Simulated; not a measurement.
# NaGeN: one candidate of a structure search, part 3 of 3

The task: take a trial cell of NaGeN to zero force and stress.

DFT PBE, scalar-relativistic, plane waves, PAW. The steps go on from the part before.

## 4. Final relaxation

The end of the coarse run is made exact in the group found at a tolerance of 0.06 Å and reduced to its primitive cell.

The input, input.yaml:

```yaml
crystal:
  lattice:
    - [-1.8925077042, 2.4705901189, 3.4172331237]
    - [1.8925077042, -2.4705901189, 3.4172331237]
    - [1.8925077042, 2.4705901189, -3.4172331237]
  atoms:
    - { symbol: Na, position: [0.0, 0.5, 0.5] }
    - { symbol: Ge, position: [0.5, 0.0, 0.5] }
    - { symbol: "N", position: [0.5, 0.5, 0.0] }
basis:
  ecutwfc: 420
kpoints:
  mp_grid: { grid: [16, 16, 16] }
hamiltonian:
  xc: pbe
scf:
  occupations: { method: gaussian, width: 0.1 }
output:
  forces: true
  stress: true
  eigenvalues: true
  write_density: true
  write_potential: true
  elf: true
  volumetric_format: npy
relax:
  adjacent_minimum: "off"
  f_tol: 0.01
  max_steps: 80
  cell: { stress_tol: 0.05 }
```

Started as:

```bash
$ dft run input.yaml --threads 1 --pin off --max-ram 2560MiB --backend cpu --events-out ev --progress --plain --runs-dir out
```

Log:

```text
Warning: RAYON_NUM_THREADS=1 ignored (pool sized by the plan → 1); use --threads N
Engine: dft, x86_64-unknown-linux-gnu
Pseudopotentials: kind: paw
Pseudopotential: Na, paw, valence charge 9, recommended cutoff 420 eV (normal), Na.paw
Pseudopotential: Ge, paw, valence charge 14, recommended cutoff 420 eV (normal), Ge.paw
Pseudopotential: N, paw, valence charge 5, recommended cutoff 420 eV (normal), N.paw
Functional definition: PBE
  parameter kappa = 0.804
  parameter beta = 0.06672455060314922
  exchange = pbe_x(kappa = kappa, mu = beta*pi^2/3)
  correlation = pbe_c(beta = beta)
Crystal: 3 atoms, lattice volume = 63.911 Å³
Basis set: ecut = 420 eV, 1241 PW (Γ), exchange–correlation on 64×64×64 points (8 copies of the dense FFT grid, shifted against one another)
Bands: 18, of which v1, the nominal top of the filled ones, is band 14 counted from 1 (13 counted from 0)
Symmetry: 8 space group operations
Space group: Immm (ITA 71), of the structure as read, at distance tolerance 4.0e-5 Å
k-points: 621 of 4096
Non-local potential: Na, projectors of the file, l = 0: 3, l = 1: 2, l = 2: 1
Non-local potential: Ge, projectors of the file, l = 0: 2, l = 1: 2, l = 2: 3, l = 3: 1
Non-local potential: N, projectors of the file, l = 0: 2, l = 1: 2, l = 2: 1
PAW form: soft (Blöchl's): semilocal exchange-correlation on the pseudo side does not see the compensation charge
PAW one-centre angular grid: Na, 110 points (default); XC on 64 Gauss nodes
PAW one-centre angular grid: Ge, 590 points (default); XC on 64 Gauss nodes
PAW one-centre angular grid: N, 110 points (default); XC on 64 Gauss nodes
Initial density: superposition of atomic densities (neutral atoms: chi_scale 0, normalization atom), corrected by the library's trained network
Initial wavefunctions: pseudopotential atomic-orbital guess
Functional: x = pbe(κ = 0.804, μ = 0.2195149727645171), c = pbe(β = 0.06672455060314922)
SCF iter   1: F=—  HF=-6163.764016 eV  |F-HF|=—  |Δ(HF+E_count)|=         —  Δρ=3.83e-3  dr2=7.41e-3  ethr=1.77e-3  ⟨swp⟩=5.4  Hψ=52303  notcnv=0
preconditioner: auto → LDOS  [metal: Δε(μ)=0.003 eV  Ē_g=7.461 eV  σ=0.100 eV  W_gap=0.01  n_scr=14 (ndim 8)  ℏωp=13.1 eV  f_vac=0.037  D(μ)=1.89/eV (n_scr^D=14)  β→1.0]
SCF iter   2: F=—  HF=-6163.762728 eV  |F-HF|=—  |Δ(HF+E_count)|=   1.29e-3  Δρ=1.16e-3  dr2=7.42e-4  ethr=2.64e-5  ⟨swp⟩=2.0  Hψ=19126  notcnv=0
SCF iter   3: F=—  HF=-6163.762943 eV  |F-HF|=—  |Δ(HF+E_count)|=   2.15e-4  Δρ=4.25e-4  dr2=1.82e-4  ethr=2.65e-6  ⟨swp⟩=2.0  Hψ=19273  notcnv=0
SCF iter   4: F=—  HF=-6163.762934 eV  |F-HF|=—  |Δ(HF+E_count)|=   9.68e-6  Δρ=2.92e-4  dr2=4.44e-5  ethr=6.49e-7  ⟨swp⟩=2.0  Hψ=19290  notcnv=0
SCF iter   5: F=—  HF=-6163.762907 eV  |F-HF|=—  |Δ(HF+E_count)|=   2.69e-5  Δρ=6.96e-5  dr2=4.37e-6  ethr=1.59e-7  ⟨swp⟩=2.0  Hψ=19264  notcnv=0
SCF iter   6: F=—  HF=-6163.762908 eV  |F-HF|=—  |Δ(HF+E_count)|=   9.59e-7  Δρ=1.58e-5  dr2=2.00e-7  ethr=1.56e-8  ⟨swp⟩=3.0  Hψ=19752  notcnv=0
SCF iter   7: F=-6163.762908 eV  HF=-6163.762908 eV  |F-HF|=3.04e-9  |Δ(HF+E_count)|=   1.37e-7  Δρ=5.03e-6  dr2=1.13e-8  ethr=3.57e-10  ⟨swp⟩=8.9  Hψ=72808  notcnv=0
SCF 1 converged in 7 iterations: F = -6163.762908 eV  dr2 = 1.13e-8
relax step   1: F+E_penalty+E_count = -6163.76290794 eV  Δ(F+E_penalty+E_count) = +0.000e0 eV  max|allowed force component| = 1.786e-28 eV/Å  Δτ_max = 0.0000 Å  P = +0.947 GPa  Ω = 63.911 Å³  (7 SCF iters, dr2 threshold 1.00e-7 eV, accepted)
Crystal: 3 atoms, lattice volume = 64.475 Å³
Basis set: ecut = 420 eV, 1257 PW (Γ), exchange–correlation on 64×64×64 points (8 copies of the dense FFT grid, shifted against one another)
Initial density: handed on by an earlier stage of this run
Initial wavefunctions: those handed on with the density
iter 1 solved again at ethr=1.33e-6 eV; its pass at ethr=3.10e-3 eV (dr2=3.74e-4 eV) is discarded
SCF iter   1: F=—  HF=-6163.766212 eV  |F-HF|=—  |Δ(HF+E_count)|=         —  Δρ=7.45e-4  dr2=3.80e-4  ethr=1.33e-6  ⟨swp⟩=2.0  Hψ=61294  notcnv=0
preconditioner: auto → LDOS  [metal: Δε(μ)=0.002 eV  Ē_g=7.393 eV  σ=0.100 eV  W_gap=0.01  n_scr=14 (ndim 8)  ℏωp=13.1 eV  f_vac=0.051  D(μ)=1.89/eV (n_scr^D=14)  β→1.0]
SCF iter   2: F=—  HF=-6163.766159 eV  |F-HF|=—  |Δ(HF+E_count)|=   5.34e-5  Δρ=2.66e-4  dr2=3.16e-5  ethr=1.33e-6  ⟨swp⟩=2.0  Hψ=16014  notcnv=0
SCF iter   3: F=—  HF=-6163.766139 eV  |F-HF|=—  |Δ(HF+E_count)|=   1.98e-5  Δρ=4.94e-5  dr2=8.17e-7  ethr=1.13e-7  ⟨swp⟩=2.0  Hψ=19696  notcnv=0
SCF iter   4: F=-6163.766138 eV  HF=-6163.766138 eV  |F-HF|=2.58e-8  |Δ(HF+E_count)|=   3.29e-7  Δρ=1.18e-5  dr2=7.64e-8  ethr=1.07e-9  ⟨swp⟩=9.1  Hψ=85039  notcnv=0
SCF 2 converged in 4 iterations: F = -6163.766138 eV  dr2 = 7.64e-8
  Residual-converged pass: ⟨swp⟩=1.0  Hψ=13665  notcnv=0  max |occ|·‖R‖ = 7.1e-9 eV (tolerance 1.0e-8 eV)  dr2=7.64e-8  dr2_onsite=4.34e-8  max |Δocc| = 1.3e-10
relax step   2: F+E_penalty+E_count = -6163.76613850 eV  Δ(F+E_penalty+E_count) = -3.231e-3 eV  max|allowed force component| = 1.683e-29 eV/Å  Δτ_max = 0.0000 Å  P = +0.497 GPa  Ω = 64.475 Å³  energy of the carried Pulay correction = -5.204e-4 eV  (4 SCF iters, dr2 threshold 3.00e-7 eV, accepted)
Crystal: 3 atoms, lattice volume = 65.052 Å³
Basis set: ecut = 420 eV, 1265 PW (Γ), exchange–correlation on 64×64×64 points (8 copies of the dense FFT grid, shifted against one another)
iter 1 solved again at ethr=1.06e-6 eV; its pass at ethr=3.10e-3 eV (dr2=2.96e-4 eV) is discarded
SCF iter   1: F=—  HF=-6163.767931 eV  |F-HF|=—  |Δ(HF+E_count)|=         —  Δρ=7.61e-4  dr2=3.08e-4  ethr=1.06e-6  ⟨swp⟩=2.0  Hψ=61973  notcnv=0
preconditioner: auto → LDOS  [metal: Δε(μ)=0.001 eV  Ē_g=7.342 eV  σ=0.100 eV  W_gap=0.01  n_scr=14 (ndim 8)  ℏωp=13.0 eV  f_vac=0.056  D(μ)=1.98/eV (n_scr^D=14)  β→1.0]
SCF iter   2: F=—  HF=-6163.767904 eV  |F-HF|=—  |Δ(HF+E_count)|=   2.77e-5  Δρ=2.58e-4  dr2=3.12e-5  ethr=1.06e-6  ⟨swp⟩=2.0  Hψ=15829  notcnv=0
SCF iter   3: F=—  HF=-6163.767888 eV  |F-HF|=—  |Δ(HF+E_count)|=   1.54e-5  Δρ=5.37e-5  dr2=1.05e-6  ethr=1.12e-7  ⟨swp⟩=2.0  Hψ=19842  notcnv=0
SCF iter   4: F=-6163.767889 eV  HF=-6163.767889 eV  |F-HF|=1.45e-7  |Δ(HF+E_count)|=   3.44e-7  Δρ=1.84e-5  dr2=1.62e-7  ethr=1.07e-9  ⟨swp⟩=9.2  Hψ=94020  notcnv=0
SCF 3 converged in 4 iterations: F = -6163.767889 eV  dr2 = 1.62e-7
  Residual-converged pass: ⟨swp⟩=1.0  Hψ=13681  notcnv=0  max |occ|·‖R‖ = 7.1e-9 eV (tolerance 1.0e-8 eV)  dr2=1.62e-7  dr2_onsite=4.71e-8  max |Δocc| = 1.1e-10
relax step   3: F+E_penalty+E_count = -6163.76788881 eV  Δ(F+E_penalty+E_count) = -1.750e-3 eV  max|allowed force component| = 1.759e-28 eV/Å  Δτ_max = 0.0000 Å  P = +0.008 GPa  Ω = 65.052 Å³  energy of the carried Pulay correction = -1.035e-3 eV  (4 SCF iters, dr2 threshold 3.00e-7 eV, accepted)
Crystal: 3 atoms, lattice volume = 65.138 Å³
Basis set: ecut = 420 eV, 1269 PW (Γ), exchange–correlation on 64×64×64 points (8 copies of the dense FFT grid, shifted against one another)
iter 1 solved again at ethr=1.90e-7 eV; its pass at ethr=3.10e-3 eV (dr2=5.31e-5 eV) is discarded
SCF iter   1: F=—  HF=-6163.767959 eV  |F-HF|=—  |Δ(HF+E_count)|=         —  Δρ=2.43e-4  dr2=6.27e-5  ethr=1.90e-7  ⟨swp⟩=2.0  Hψ=60979  notcnv=0
preconditioner: auto → LDOS  [metal: Δε(μ)=0.004 eV  Ē_g=7.340 eV  σ=0.100 eV  W_gap=0.02  n_scr=14 (ndim 8)  ℏωp=13.0 eV  f_vac=0.056  D(μ)=1.99/eV (n_scr^D=14)  β→1.0]
SCF iter   2: F=—  HF=-6163.767935 eV  |F-HF|=—  |Δ(HF+E_count)|=   2.42e-5  Δρ=7.22e-5  dr2=1.91e-6  ethr=1.90e-7  ⟨swp⟩=2.0  Hψ=13409  notcnv=0
SCF iter   3: F=—  HF=-6163.767936 eV  |F-HF|=—  |Δ(HF+E_count)|=   1.95e-6  Δρ=2.33e-5  dr2=4.66e-7  ethr=2.15e-10  ⟨swp⟩=9.4  Hψ=82898  notcnv=0
SCF iter   4: F=—  HF=-6163.767937 eV  |F-HF|=—  |Δ(HF+E_count)|=   1.68e-7  Δρ=1.71e-5  dr2=2.31e-7  ethr=1.67e-9  ⟨swp⟩=2.0  Hψ=19167  notcnv=0
SCF iter   5: F=-6163.767937 eV  HF=-6163.767937 eV  |F-HF|=9.80e-10  |Δ(HF+E_count)|=   8.33e-8  Δρ=3.44e-6  dr2=1.24e-8  ethr=2.15e-10  ⟨swp⟩=5.9  Hψ=68572  notcnv=0
SCF 4 converged in 5 iterations: F = -6163.767937 eV  dr2 = 1.24e-8
relax step   4: F+E_penalty+E_count = -6163.76793656 eV  Δ(F+E_penalty+E_count) = -4.775e-5 eV  max|allowed force component| = 1.578e-29 eV/Å  Δτ_max = 0.0000 Å  P = +0.002 GPa  Ω = 65.138 Å³  energy of the carried Pulay correction = -1.113e-3 eV  (5 SCF iters, dr2 threshold 6.03e-8 eV, accepted)
Crystal: 3 atoms, lattice volume = 65.112 Å³
iter 1 solved again at ethr=4.15e-8 eV; its pass at ethr=3.10e-3 eV (dr2=1.16e-5 eV) is discarded
SCF iter   1: F=—  HF=-6163.768004 eV  |F-HF|=—  |Δ(HF+E_count)|=         —  Δρ=1.04e-4  dr2=1.18e-5  ethr=4.15e-8  ⟨swp⟩=2.0  Hψ=61005  notcnv=0
preconditioner: auto → LDOS  [metal: Δε(μ)=0.002 eV  Ē_g=7.339 eV  σ=0.100 eV  W_gap=0.01  n_scr=14 (ndim 8)  ℏωp=13.0 eV  f_vac=0.056  D(μ)=1.99/eV (n_scr^D=14)  β→1.0]
SCF iter   2: F=—  HF=-6163.767990 eV  |F-HF|=—  |Δ(HF+E_count)|=   1.46e-5  Δρ=3.32e-5  dr2=3.90e-7  ethr=4.15e-8  ⟨swp⟩=2.2  Hψ=14017  notcnv=0
SCF iter   3: F=—  HF=-6163.767990 eV  |F-HF|=—  |Δ(HF+E_count)|=   3.05e-7  Δρ=1.50e-5  dr2=1.21e-7  ethr=4.96e-11  ⟨swp⟩=9.1  Hψ=78444  notcnv=0
SCF iter   4: F=—  HF=-6163.767990 eV  |F-HF|=—  |Δ(HF+E_count)|=   2.36e-8  Δρ=5.38e-6  dr2=1.98e-8  ethr=4.33e-10  ⟨swp⟩=2.0  Hψ=17727  notcnv=0
SCF iter   5: F=-6163.767990 eV  HF=-6163.767990 eV  |F-HF|=4.09e-11  |Δ(HF+E_count)|=   1.81e-9  Δρ=1.39e-6  dr2=1.40e-9  ethr=4.96e-11  ⟨swp⟩=7.0  Hψ=54813  notcnv=0
SCF 5 converged in 5 iterations: F = -6163.767990 eV  dr2 = 1.40e-9
relax step   5: F+E_penalty+E_count = -6163.76798988 eV  Δ(F+E_penalty+E_count) = -5.332e-5 eV  max|allowed force component| = 1.315e-31 eV/Å  Δτ_max = 0.0000 Å  P = +0.003 GPa  Ω = 65.112 Å³  energy of the carried Pulay correction = -1.085e-3 eV  (5 SCF iters, dr2 threshold 1.39e-8 eV, accepted)
Initial wavefunctions: pseudopotential atomic-orbital guess (no wavefunctions were taken with the density)
iter 1 solved again at ethr=9.05e-8 eV; its pass at ethr=3.10e-3 eV (dr2=2.54e-5 eV) is discarded
SCF iter   1: F=—  HF=-6163.764330 eV  |F-HF|=—  |Δ(HF+E_count)|=         —  Δρ=4.85e-4  dr2=1.03e-5  ethr=9.05e-8  ⟨swp⟩=2.4  Hψ=77205  notcnv=0
preconditioner: auto → LDOS  [metal: Δε(μ)=0.002 eV  Ē_g=7.342 eV  σ=0.100 eV  W_gap=0.01  n_scr=14 (ndim 8)  ℏωp=13.0 eV  f_vac=0.056  D(μ)=1.99/eV (n_scr^D=14)  β→1.0]
SCF iter   2: F=—  HF=-6163.769259 eV  |F-HF|=—  |Δ(HF+E_count)|=   4.93e-3  Δρ=8.56e-5  dr2=6.85e-6  ethr=3.69e-8  ⟨swp⟩=2.0  Hψ=16301  notcnv=0
SCF iter   3: F=—  HF=-6163.769247 eV  |F-HF|=—  |Δ(HF+E_count)|=   1.14e-5  Δρ=3.36e-5  dr2=7.43e-7  ethr=2.45e-8  ⟨swp⟩=1.4  Hψ=11495  notcnv=0
SCF iter   4: F=—  HF=-6163.769258 eV  |F-HF|=—  |Δ(HF+E_count)|=   1.09e-5  Δρ=7.64e-6  dr2=4.57e-8  ethr=2.65e-9  ⟨swp⟩=3.0  Hψ=19534  notcnv=0
SCF iter   5: F=—  HF=-6163.769258 eV  |F-HF|=—  |Δ(HF+E_count)|=   6.92e-8  Δρ=3.98e-6  dr2=8.34e-9  ethr=1.63e-10  ⟨swp⟩=2.0  Hψ=19303  notcnv=0
SCF iter   6: F=—  HF=-6163.769258 eV  |F-HF|=—  |Δ(HF+E_count)|=   6.46e-9  Δρ=1.43e-6  dr2=2.78e-9  ethr=2.98e-11  ⟨swp⟩=2.0  Hψ=19134  notcnv=0
SCF iter   7: F=—  HF=-6163.769258 eV  |F-HF|=—  |Δ(HF+E_count)|=  8.00e-10  Δρ=4.58e-7  dr2=2.62e-10  ethr=9.93e-12  ⟨swp⟩=2.0  Hψ=13923  notcnv=0
SCF iter   8: F=-6163.769258 eV  HF=-6163.769258 eV  |F-HF|=4.55e-12  |Δ(HF+E_count)|=  2.09e-11  Δρ=5.59e-8  dr2=2.34e-12  ethr=1.00e-12  ⟨swp⟩=4.1  Hψ=48826  notcnv=0
SCF 6 converged in 8 iterations: F = -6163.769258 eV  dr2 = 2.34e-12
relax step   6: F+E_penalty+E_count = -6163.76925841 eV  Δ(F+E_penalty+E_count) = -1.269e-3 eV  max|allowed force component| = 1.315e-31 eV/Å  Δτ_max = 0.0000 Å  P = +0.032 GPa  Ω = 65.112 Å³  stress off target by 4.56e-2 GPa  SCF on the basis re-selected at this cell (its energy is not comparable with the rows above)  (8 SCF iters)
basis re-selected at this cell: Δ(F+E_penalty+E_count) = -1.269e-3 eV, ΔP = +0.028 GPa vs the last step (what re-selecting the basis moved, of the pressure what is left beyond the Pulay correction that the steps carried, after the strain that the cell walked since its last selection, with what the two solves' SCF thresholds leave and, on support functions, any second-order correction that the steps lacked; it is no measure of the basis error at this ecutwfc). This SCF's stress stands 4.56e-2 GPa from its target on what of the cell is left free (relax.cell.stress_tol is 5.00e-2 GPa) and its largest allowed force component is 1.31e-31 eV/Å (relax.f_tol is 1.00e-2 eV/Å): within both
SCF converged after 8 iterations
Free energy (F): -6163.769258 eV
Harris-Foulkes:  -6163.769258 eV  (|F-HF|=4.55e-12)
Internal energy: -6163.759331 eV  (E = F + TS)
E sigma→0 (E₀):  -6163.764295 eV
Entropy (-TS):   -0.009928 eV (-3.309 meV/atom)
Fermi energy:    4.647614 eV
--- Per-component energies (eV) ---
  E_band       = -431.996289
  E_kinetic    = 356.357038
  E_local      = -4347.685644  (includes V_loc(G=0)·N_el)
  E_nonlocal   = 579.150250
  E_hartree    = 1767.860065
  E_xc         = -172.562747
  E_vxc        = -188.130370  (∫ρ·V_xc dr)
  E_paw        = -2407.663563  (= ΣΔE_a)
  E_vpaw       = -367.408046  (= ΣTr[D̂ρ^β])
  E_aug_tail   = 0.000356  (compensation charges beyond the density's cutoff)
  E_ewald      = -1939.215085
  E_smearing   = -0.009928  (= −TS)
  E_closure    = 0.000000  (closes the sum)
  Σ components = -6163.769258   (vs F -6163.769258, Δ=0.00e0)
--- Forces (eV/Å), atoms counted from 1 ---
  atom   1  Na     0.00000000     0.00000000     0.00000000
  atom   2  Ge     0.00000000     0.00000000     0.00000000
  atom   3  N      0.00000000     0.00000000     0.00000000
  max |Σ_I F_I| component: 1.97e-31 eV/Å
--- Stress (GPa, compression-positive) ---
        0.042004       0.000000       0.000000
        0.000000       0.007250       0.000000
        0.000000       0.000000       0.045647
  P = ⅓ Tr σ = 0.0316 GPa (0.316 kbar)
--- Band table (eV; the first three rows and the last of 621) ---
  k-point 0: bands = ["-47.7031", "-20.3609", "-20.2872", "-20.2846", "-20.2265", "-20.1976", "-19.6526", "-19.6506", "-19.5706", "-10.5176", "-1.2122", "-0.1694", "1.1799", "1.7077", "6.8340", "7.7241", "7.7251", "9.7897"]
  k-point 1: bands = ["-47.7031", "-20.3592", "-20.2872", "-20.2845", "-20.2267", "-20.1982", "-19.6526", "-19.6511", "-19.5704", "-10.4977", "-1.7095", "0.3595", "1.1993", "1.7221", "6.7746", "7.5385", "7.7568", "9.8232"]
  k-point 2: bands = ["-47.7030", "-20.3546", "-20.2871", "-20.2841", "-20.2275", "-20.1998", "-19.6526", "-19.6525", "-19.5702", "-10.4398", "-2.4619", "0.9878", "1.4841", "1.7655", "6.5157", "7.0822", "7.9574", "9.8733"]
  k-point 620: bands = ["-47.7030", "-20.3615", "-20.2860", "-20.2849", "-20.2259", "-20.1973", "-19.6563", "-19.6514", "-19.5723", "-10.3746", "-1.3021", "0.3028", "0.3264", "0.6962", "6.7564", "6.8658", "7.3793", "13.0218"]
--- Relaxed structure (5 steps of the walk, 5 accepted, 1 SCFs on fresh bases) ---
  F+E_penalty+E_count = -6163.76925841 eV   max|allowed force component| = 1.315e-31 eV/Å   (the final SCF, on the basis selected at the relaxed cell)
  cell:  # Å, volume = 65.1119 Å³
    - [-1.91468152076754, 2.4584236369166392, 3.4581744120454285]
    - [1.91468152076754, -2.4584236369166392, 3.4581744120454285]
    - [1.91468152076754, 2.4584236369166392, -3.4581744120454285]
  atoms:
    - { symbol: Na, position: [5.364383743639734e-35, 0.5, 0.5] }
    - { symbol: Ge, position: [0.5, -4.5085059594259685e-34, 0.5] }
    - { symbol: N, position: [0.5, 0.5, 1.1213269114299412e-34] }
```

Run time: 9.6 min. Hardware: 1 thread of Intel Xeon at 2.50GHz (Skylake/Cascade Lake), shared host; peak memory 0.87 GiB.

The steps of the relaxation:

```
step  E - E(step 1) (eV/cell)  largest force component (eV/Å)  pressure (GPa)  volume (Å³)
   1                   0.0000                          0.0000            0.95        63.91
   2                  -0.0032                          0.0000            0.50        64.48
   3                  -0.0050                          0.0000            0.01        65.05
   4                  -0.0050                          0.0000            0.00        65.14
   5                  -0.0051                          0.0000            0.00        65.11
   6                  -0.0064                          0.0000            0.03        65.11
```

Step 1 is the start. Step 6 repeats the geometry before it on a plane-wave basis chosen anew for that cell, so its energy need not be comparable with the rows above.

Lengths and angles in the start's conventional setting:

|  | before | after | change |
| --- | --- | --- | --- |
| a (Å) | 3.785 | 3.829 | +1.2 % |
| b (Å) | 4.941 | 4.917 | -0.5 % |
| c (Å) | 6.834 | 6.916 | +1.2 % |
| volume (Å³/atom) | 21.30 | 21.70 | +1.9 % |
| shortest distance (Å) | 1.893 | 1.915 | +1.2 % |
| space group (0.01 Å) | Immm | Immm | same |

The run keeps the 8 symmetry operations of the start, so it could not have lowered the symmetry.

Axes a, b and c in the maps are those of this run's conventional cell (a, b, c = 3.829, 4.917, 6.916 Å).

Density in a lattice plane of the grid's cell (edges 3.83 and 6.92 Å, at 0.000 of the third edge), which holds Na and Ge and N.

Ten even steps from ' ' (0.02 e/Å³) to '@' (56.59 e/Å³):
```
            ......          
                            
                            
                            
                            
                            
                            
                            
            ..::..          
            ==@@==          
            ..::..          
                            
                            
                            
                            
                            
                            
                            
            ......          
            ::--::          
```
Columns run along the first of these edges and rows up along the second, over one cell in 14 and 20 even steps from the bottom left corner. Atoms in the plane (fractional): Na at (0.50, 0.00), Ge at (0.50, 0.50), N at (0.00, 0.50).

ELF in the same plane.

Ten even steps from '0' (0.01) to '9' (0.83):
```
11002765672001
10000256530000
00000000000000
00000000000000
00011233321100
43223567653223
87544555554457
99854433344589
68964310134698
04874104014784
68964310134698
99854433344589
87544555554457
43223567653223
00011233321100
00000000000000
00000000000000
10000356520000
11002765672001
11004741474001
```
Columns run along the first of these edges and rows up along the second, over one cell in 14 and 20 even steps from the bottom left corner. Atoms in the plane (fractional): Na at (0.50, 0.00), Ge at (0.50, 0.50), N at (0.00, 0.50).

Both are smooth fields of the valence electrons: close to the nuclei they are not physical.

Maxima of ELF outside the ion cores: 0.85 beside N, off the lines to its neighbours, 0.7 Å from N; 0.84 in the shell around N, 0.8 Å from N; 0.73 beside Ge, off the lines to its neighbours, 1.3 Å from Ge.

## 5. Variant: basis.precision f64, eigensolver.kind davidson

The input, input.yaml:

```yaml
crystal:
  lattice:
    - [-1.9146815208, 2.4584236369, 3.458174412]
    - [1.9146815208, -2.4584236369, 3.458174412]
    - [1.9146815208, 2.4584236369, -3.458174412]
  atoms:
    - { symbol: Na, position: [0.0, 0.5, 0.5] }
    - { symbol: Ge, position: [0.5, 0.0, 0.5] }
    - { symbol: "N", position: [0.5, 0.5, 0.0] }
basis:
  ecutwfc: 420
  precision: f64
kpoints:
  mp_grid: { grid: [16, 16, 16] }
hamiltonian:
  xc: pbe
scf:
  occupations: { method: gaussian, width: 0.1 }
  eigensolver: { kind: davidson }
output:
  forces: true
  eigenvalues: true
  stress: true
```

Started as:

```bash
$ dft run input.yaml --threads 1 --pin off --max-ram 2560MiB --backend cpu --events-out ev --progress --plain --runs-dir out
```

Log, cut to the lines that bear on the results:

```text
Warning: RAYON_NUM_THREADS=1 ignored (pool sized by the plan → 1); use --threads N
[...]
[... 5 set-up lines as earlier in the session ...]
[...]
Crystal: 3 atoms, lattice volume = 65.112 Å³
[...]
  atom   3  N      0.00000000     0.00000000    -0.00000000
[...]
--- Stress (GPa, compression-positive) ---
        0.042032       0.000000       0.000000
        0.000000       0.007437       0.000000
        0.000000       0.000000       0.045681
  P = ⅓ Tr σ = 0.0317 GPa (0.317 kbar)
--- Band table (eV; the first three rows and the last of 621) ---
  k-point 0: bands = ["-47.7033", "-20.3610", "-20.2873", "-20.2847", "-20.2266", "-20.1977", "-19.6528", "-19.6508", "-19.5708", "-10.5177", "-1.2123", "-0.1694", "1.1799", "1.7077", "6.8340", "7.7240", "7.7251", "9.7896"]
[...]
```

Wall time 2.1 min (1 thread of Intel Xeon at 2.50GHz (Skylake/Cascade Lake), shared host); peak memory 0.67 GiB.

| run | ending | energy change | pressure (GPa) | gap (eV) | force (eV/Å) | cycles | time |
| --- | --- | --- | --- | --- | --- | --- | --- |
| step 4 | converged | 0 | 0.0 | 0.00 | 0.00 | - | 9.6 min |
| variant | converged | 0.0 meV/atom | 0.0 | 0.00 | 0.00 | 7 | 2.1 min |

Same state: the changed arithmetic precision and solver leaves the energy within 0.5 meV/atom.

## 6. What came out

This closing draws on all 3 parts. Changes of volume or cell count from the first structure of part 1.

| quantity | value |
| --- | --- |
| symmetry at the end (tolerance 0.05 Å) | space group Immm (No. 71) |
| conventional cell | a = 3.829 Å, b = 4.917 Å, c = 6.916 Å, α = 90.00°, β = 90.00°, γ = 90.00° |
| volume | 21.70 Å³/atom |
| energy over the elements (uncorrected; H, N, O, F and Cl as molecules) | +0.55 eV/atom |
| gap on the mesh | none (metal) |

In words: The space group Immm (No. 71) is kept, and the volume per atom grows by 21.5 % from the first guess. The formation energy is positive, so the separate elements lie lower. No finished test with a distortion of lower symmetry is shown, so the end may be a saddle point.
